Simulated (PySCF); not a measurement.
# BBrCl2 (bromodichloroborane): levels of theory compared

Wanted: a comparison of 3 runs (HF/STO-3G, HF/3-21G, B3LYP/6-31G*) of BBrCl2 (bromodichloroborane). Input form: a Python script.

The results are computed with PySCF 2.14.0.

2 further runs of the same task are left out: 2 set aside as unsound or not needed.

**1. Starting point**

BBrCl2 has 4 atoms, charge 0, and is taken as a singlet. SMILES: `ClB(Cl)Br`. The coordinates come from a PBE0-D4/def2-TZVP relaxation.

Bond lengths: Cl1–B2 1.735 Å, B2–Cl3 1.735 Å, B2–Br4 1.901 Å. Angles: Cl1–B2–Cl3 120.1°, Cl1–B2–Br4 119.9°, Cl3–B2–Br4 119.9°.

**2. The energy at HF/STO-3G (run 1)**

run.py

```python
# ClB(Cl)Br
from pyscf import gto, scf

mol = gto.Mole()
mol.atom = '''
Cl     0.582100     0.666000     1.510800
B      0.037200    -0.038100     0.022100
Cl     0.444300    -1.679200    -0.365600
Br    -1.008100     0.991100    -1.187600
'''
mol.verbose = 4
mol.max_memory = 1860
mol.basis = 'sto-3g'
mol.build()

mf = scf.RHF(mol)
mf.conv_tol = 1e-10
mf.kernel()
if not mf.converged:
    mf = mf.newton().run(mf.mo_coeff, mf.mo_occ)

e_tot = mf.e_tot
print(f'total energy: {e_tot:.8f} hartree')
```

On the command line:

```bash
$ OMP_NUM_THREADS=1 python run.py
```

Output:

```text
PySCF version 2.14.0

[... 56 lines left out ...]
converged SCF energy = -3478.31844015453
total energy: -3478.31844015 hartree
```

It took 0.84 s on 1 thread of Arm Neoverse V1, shared host; peak memory 0.1 GiB.

**3. A single-point energy at HF/3-21G (run 2)**

run.py

```python
from pyscf import gto, scf

mol = gto.M(
    atom='''
Cl     1.100010     1.258558     2.854998
B      0.070298    -0.071999     0.041763
Cl     0.839605    -3.173228    -0.690884
Br    -1.905033     1.872908    -2.244239
''',
    basis='3-21g',
    unit='bohr',
    spin=0,
    verbose=3,
    max_memory=1860,
)

mf = scf.RHF(mol)
mf.conv_tol = 1e-10
mf.kernel()
if not mf.converged:
    mf = mf.newton().run(mf.mo_coeff, mf.mo_occ)

energy = mf.e_tot
print(f'total energy: {energy:.8f} hartree')
```

On the command line:

```bash
$ OMP_NUM_THREADS=1 python run.py
```

Output:

```text
converged SCF energy = -3499.27696227613
total energy: -3499.27696228 hartree
```

Wall time 0.9 s (1 thread of Arm Neoverse V1, shared host); peak memory 0.11 GiB.

**4. The energy at B3LYP/6-31G(d) (spherical functions) (run 3)**

run.py

```python
from pyscf import gto, dft

system = gto.M(
    atom='''
Cl   0.582100   0.666000   1.510800
B    0.037200  -0.038100   0.022100
Cl   0.444300  -1.679200  -0.365600
Br  -1.008100   0.991100  -1.187600
''',
    spin=0,
    max_memory=1860,
    basis='6-31g*',
    verbose=4,
)

ks = dft.RKS(system)
ks.xc = 'b3lyp'
ks.grids.level = 5
ks.conv_tol = 1e-10
ks.kernel()
if not ks.converged:
    ks = ks.newton().run(ks.mo_coeff, ks.mo_occ)

etot = ks.e_tot
print(f'total energy: {etot:.8f} hartree')
```

On the command line:

```bash
$ OMP_NUM_THREADS=1 python run.py
```

Output:

```text
PySCF version 2.14.0

[... 70 lines left out ...]
converged SCF energy = -3519.22563837139
total energy: -3519.22563837 hartree
```

Wall time 14 s (1 thread of Arm Neoverse V1, shared host); peak memory 0.43 GiB.

**5. Overview of the runs**

```tsv
run	level	integration grid	energy (Eh)	dipole moment (D)	HOMO energy (eV)	LUMO energy (eV)	wall time
1	HF/STO-3G	–	-3478.318440	0.71	-9.78	4.65	0.84 s
2	HF/3-21G	–	-3499.276962	0.60	-11.86	1.54	0.9 s
3	B3LYP/6-31G* (spherical functions)	5	-3519.225638	0.01	-8.33	-1.92	14 s
```

**6. Outcome**

```
            quantity           value
 run 3: total energy  -3519.22564 Eh
run 3: dipole moment          0.01 D
  run 3: HOMO energy        -8.33 eV
  run 3: LUMO energy        -1.92 eV
run 3: HOMO–LUMO gap         6.41 eV
```

The dipole moment (its size) runs from 0.01 D (B3LYP/6-31G*) to 0.71 D (HF/STO-3G). The two ends differ in method and basis. The HOMO–LUMO gap runs from 6.41 eV (B3LYP/6-31G*) to 14.44 eV (HF/STO-3G). In run 1 the basis is minimal, so the values are rough. All runs together took 16 s, the longest 14 s.
